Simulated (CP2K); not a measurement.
**BSiH3BrOF (SMILES OB(F)[SiH2]Br) at PM6**

Aim: the energy difference between two shapes of BSiH3BrOF at PM6, from 2 runs. 

Program for the calculation: CP2K 2026.2.

3 further runs of the same task are left out: 3 set aside as unsound or not needed.

## 1. The structure to begin with

The species is BSiH3BrOF (8 atoms), meant as a singlet with charge 0. As SMILES, `OB(F)[SiH2]Br`. The coordinates come from a PBE0-D4/def2-TZVP relaxation. This is one conformer, not always the lowest.

Bond lengths: O1–B2 1.341 Å, B2–F3 1.327 Å, B2–Si4 2.036 Å, Si4–Br5 2.245 Å, O1–H6 0.965 Å, Si4–H7 1.484 Å, Si4–H8 1.483 Å. Angles: O1–B2–F3 117.5°, O1–B2–Si4 122.3°, F3–B2–Si4 120.2°, B2–Si4–Br5 105.0°, B2–O1–H6 112.9°, B2–Si4–H7 113.7°, B2–Si4–H8 113.7°, Br5–Si4–H7 107.4°, Br5–Si4–H8 107.4°, H7–Si4–H8 109.1°.

## 2. Energy and gradient at PM6

molecule.pdb

```
HETATM    1 O    MOL A   1       0.942   0.833   1.457  1.00  0.00           O
HETATM    2 B    MOL A   1       0.781  -0.286   0.735  1.00  0.00           B
HETATM    3 F    MOL A   1       1.517  -1.339   1.066  1.00  0.00           F
HETATM    4 Si   MOL A   1      -0.533  -0.401  -0.816  1.00  0.00          SI
HETATM    5 Br   MOL A   1      -1.485   1.629  -0.924  1.00  0.00          BR
HETATM    6 H    MOL A   1       0.376   1.556   1.160  1.00  0.00           H
HETATM    7 H    MOL A   1       0.113  -0.659  -2.127  1.00  0.00           H
HETATM    8 H    MOL A   1      -1.618  -1.390  -0.606  1.00  0.00           H
END
```

job.inp

```
&FORCE_EVAL
  METHOD QS
  &DFT
    &QS
      METHOD PM6
      EPS_DEFAULT 1.0E-10
      &SE
        &COULOMB
          CUTOFF [angstrom] 50
          RC_RANGE [angstrom] 0
        &END COULOMB
        &EXCHANGE
          CUTOFF [angstrom] 50
          RC_RANGE [angstrom] 0
        &END EXCHANGE
      &END SE
    &END QS
    ! isolated system
    &POISSON
      PERIODIC NONE
      POISSON_SOLVER ANALYTIC
    &END POISSON
    ! SCF settings
    &SCF
      SCF_GUESS ATOMIC
      EPS_SCF 1.0E-07
      MAX_SCF 100
      ADDED_MOS 8
      &DIAGONALIZATION
        ALGORITHM STANDARD
      &END DIAGONALIZATION
      &MIXING
        METHOD DIRECT_P_MIXING
        ALPHA 0.4
      &END MIXING
    &END SCF
    ! extra output
    &PRINT
      &MOMENTS
        PERIODIC F
        REFERENCE COM
        MAX_MOMENT 1
      &END MOMENTS
      &MO ON
        ENERGIES T
        OCCUPATION_NUMBERS T
        NDIGITS 6
        &EACH
          QS_SCF 0
        &END EACH
        ADD_LAST NUMERIC
      &END MO
      &HIRSHFELD OFF
      &END HIRSHFELD
    &END PRINT
  &END DFT
  ! structure
  &SUBSYS
    &CELL
      ABC 19.1 19 19.6
      PERIODIC NONE
    &END CELL
    &TOPOLOGY
      COORD_FILE_NAME molecule.pdb
      COORD_FILE_FORMAT PDB
      CONN_FILE_FORMAT OFF
      &CENTER_COORDINATES
      &END CENTER_COORDINATES
    &END TOPOLOGY
  &END SUBSYS
  &PRINT
    &FORCES ON
    &END FORCES
  &END PRINT
&END FORCE_EVAL

&GLOBAL
  PROJECT_NAME job
  RUN_TYPE ENERGY_FORCE
  PRINT_LEVEL MEDIUM
&END GLOBAL
```

Run with:

```sh
$ OMP_NUM_THREADS=1 cp2k.psmp -i job.inp > job.out 2>&1
```

The log of the run:

```text
CP2K| version string:                                       CP2K version 2026.2
[...]
 GLOBAL| Method name                                                        CP2K
[...]
 GLOBAL| Run type                                                   ENERGY_FORCE
[...]
                             - Atoms:                                          8
[...]
                             - Spherical basis functions:                     33
[...]
 Number of electrons:                                                         30
[...]
     1 P_Mix/Diag. 0.40E+00    0.0     0.67117508       -37.8858789227 -3.79E+01
[...]
    23 DIIS/Diag.  0.55E-07    0.0     0.00000009       -42.7143324593 -1.42E-14
  *** SCF run converged in    23 steps ***
  Core-core repulsion energy [eV]:                           1719.96553893367013
  Core Hamiltonian energy [eV]:                             -1901.12512928350839
  Two-electron integral energy [eV]:                        -1962.31301275460191
  Electronic energy [eV]:                                   -2882.28163566080912
  Total energy [eV]:                                        -1162.31609672713898
  Atomic reference energy [eV]:                              1155.87577340482039
  Heat of formation [kcal/mol]:                              -148.51739579423193
[...]
 SE_DIPOLE| Moment [Debye]          1.06555342      -0.11031046       1.15944686
 SE_DIPOLE| Derivative [a.u.]       0.00000000       0.00000000       0.00000000
 ENERGY| Total FORCE_EVAL ( QS ) energy [hartree]            -42.714332459320772
 FORCES| Atomic forces [hartree/bohr]
 FORCES|   Atom     x               y               z               |f|
 FORCES|      1  1.10470006E-02  9.86552222E-03  1.73035956E-02   2.27767243E-02
 FORCES|      2 -8.47387811E-03 -1.56807672E-02 -1.71842711E-02   2.47586802E-02
 FORCES|      3  7.01596682E-03  3.38174282E-03  9.61970094E-03   1.23773431E-02
 FORCES|      4 -1.56541480E-02 -5.51772800E-03 -2.09087445E-02   2.66959410E-02
 FORCES|      5  5.88496738E-04  7.44453344E-04  1.03208257E-03   1.40204623E-03
 FORCES|      6  2.21832422E-03  9.65262936E-03  7.18304322E-03   1.22347998E-02
 FORCES|      7  2.38743504E-03 -8.45572809E-04  8.89388432E-04   2.68437166E-03
 FORCES|      8  8.70802670E-04 -1.60027979E-03  2.06520486E-03   2.75395421E-03
 FORCES| Sum     4.23272528E-16 -2.77555756E-17 -2.49800181E-16
 FORCES| Total atomic force                                       4.92270388E-16
[...]
```

It took 1.1 s on 1 thread of Intel Xeon 6975P-C (Granite Rapids), shared host; peak memory 0.18 GiB.

## 3. The distorted shape, same level

molecule.pdb

```
HETATM    1 O    MOL A   1       0.932   0.657   1.376  1.00  0.00           O
HETATM    2 B    MOL A   1       0.860  -0.326   0.751  1.00  0.00           B
HETATM    3 F    MOL A   1       1.651  -1.392   1.131  1.00  0.00           F
HETATM    4 Si   MOL A   1      -0.488  -0.445  -0.934  1.00  0.00          SI
HETATM    5 Br   MOL A   1      -1.436   1.609  -0.869  1.00  0.00          BR
HETATM    6 H    MOL A   1       0.431   1.620   1.134  1.00  0.00           H
HETATM    7 H    MOL A   1       0.058  -0.678  -2.030  1.00  0.00           H
HETATM    8 H    MOL A   1      -1.610  -1.399  -0.648  1.00  0.00           H
END
```

mol.inp

```
&global
   project_name mol
   run_type ENERGY_FORCE
   print_level MEDIUM
&end global

&force_eval
   method QS
   &dft
      &qs
         method PM6
         eps_default 1.0E-10
         &se
            &coulomb
               cutoff [angstrom] 50
               rc_range [angstrom] 0
            &end coulomb
            &exchange
               cutoff [angstrom] 50
               rc_range [angstrom] 0
            &end exchange
         &end se
      &end qs
      &poisson
         periodic NONE
         poisson_solver ANALYTIC
      &end poisson
      # self-consistent field
      &scf
         scf_guess ATOMIC
         eps_scf 1.0E-07
         max_scf 100
         added_mos 8
         &diagonalization
            algorithm STANDARD
         &end diagonalization
         &mixing
            method DIRECT_P_MIXING
            alpha 0.4
         &end mixing
      &end scf
      # extra output
      &print
         &moments
            periodic F
            reference COM
            max_moment 1
         &end moments
         &mo ON
            energies T
            occupation_numbers T
            ndigits 6
            &each
               qs_scf 0
            &end each
            add_last NUMERIC
         &end mo
         &hirshfeld OFF
         &end hirshfeld
      &end print
   &end dft
   &subsys
      # vacuum box
      &cell
         abc 19.3 19 19.4
         periodic NONE
      &end cell
      &topology
         coord_file_name molecule.pdb
         coord_file_format PDB
         conn_file_format OFF
         &center_coordinates
         &end center_coordinates
      &end topology
   &end subsys
   # extra output
   &print
      &forces ON
      &end forces
   &end print
&end force_eval
```

Run with:

```sh
$ OMP_NUM_THREADS=1 cp2k.psmp -i mol.inp > mol.out 2>&1
```

The log of the run:

```text
CP2K| version string:                                       CP2K version 2026.2
[...]
 GLOBAL| Method name                                                        CP2K
[...]
 GLOBAL| Run type                                                   ENERGY_FORCE
[...]
                             - Atoms:                                          8
[...]
                             - Spherical basis functions:                     33
[...]
 Number of electrons:                                                         30
[...]
     1 P_Mix/Diag. 0.40E+00    0.0     0.64751463       -37.7571279829 -3.78E+01
[...]
    25 DIIS/Diag.  0.45E-07    0.0     0.00000009       -42.6531351629 -3.55E-14
  *** SCF run converged in    25 steps ***
  Core-core repulsion energy [eV]:                           1728.79944327912199
  Core Hamiltonian energy [eV]:                             -1903.45329531799371
  Two-electron integral energy [eV]:                        -1971.99396312822250
  Electronic energy [eV]:                                   -2889.45027688210530
  Total energy [eV]:                                        -1160.65083360298308
  Atomic reference energy [eV]:                              1155.87577340482039
  Heat of formation [kcal/mol]:                              -110.11551282436284
[...]
 SE_DIPOLE| Moment [Debye]          0.86101278      -1.50593956       0.85618601
 SE_DIPOLE| Derivative [a.u.]       0.00000000       0.00000000       0.00000000
 ENERGY| Total FORCE_EVAL ( QS ) energy [hartree]            -42.653135162890209
 FORCES| Atomic forces [hartree/bohr]
 FORCES|   Atom     x               y               z               |f|
 FORCES|      1  1.36290986E-03  2.31179865E-01  1.16198042E-01   2.58743063E-01
 FORCES|      2 -1.54670543E-02 -1.99476543E-01 -1.30300889E-01   2.38764408E-01
 FORCES|      3 -1.30167444E-02  2.09242593E-02 -2.41858899E-03   2.47610548E-02
 FORCES|      4 -3.84303392E-02  3.24082683E-03  7.57683562E-02   8.50190433E-02
 FORCES|      5  1.77527016E-03  2.28213964E-03  5.60459524E-04   2.94514182E-03
 FORCES|      6  2.39210426E-02 -4.29397542E-02  1.67217584E-02   5.19197070E-02
 FORCES|      7  3.68270995E-02 -1.55977832E-02 -7.46940106E-02   8.47273351E-02
 FORCES|      8  3.02781589E-03  3.86989569E-04 -1.83512738E-03   3.56161796E-03
 FORCES| Sum    -1.24900090E-16 -3.60822483E-16 -4.16333634E-17
 FORCES| Total atomic force                                       3.84091439E-16
[...]
```

Run time: 1.1 s. Hardware: 1 thread of Intel Xeon 6975P-C (Granite Rapids), shared host; peak memory 0.19 GiB.

## 4. Results

Level: PM6.

| quantity | value |
| --- | --- |
| first shape: total energy | -42.71433 Eh |
| first shape: dipole moment | 1.58 D |
| first shape: HOMO energy | -9.74 eV |
| first shape: LUMO energy | -1.30 eV |
| first shape: HOMO–LUMO gap | 8.44 eV |
| first shape: heat of formation at this unrelaxed shape | -148.5 kcal/mol |
| first shape: largest force on an atom | 1.373 eV/Å |
| distorted shape: total energy | -42.65314 Eh |
| distorted shape: dipole moment | 1.93 D |
| distorted shape: HOMO energy | -9.05 eV |
| distorted shape: LUMO energy | -1.22 eV |
| distorted shape: HOMO–LUMO gap | 7.83 eV |
| distorted shape: heat of formation at this unrelaxed shape | -110.1 kcal/mol |
| distorted shape: largest force on an atom | 13.305 eV/Å |
| energy change with the atoms displaced | 1.665 eV |

**Reading.** With the atoms displaced the energy rises by 1.67 eV (38 kcal/mol). The first shape isn't relaxed at this level, so the change isn't measured from a minimum. The largest force (first shape) is 1.37 eV/Å: the shape isn't a stationary point for this species at this level.
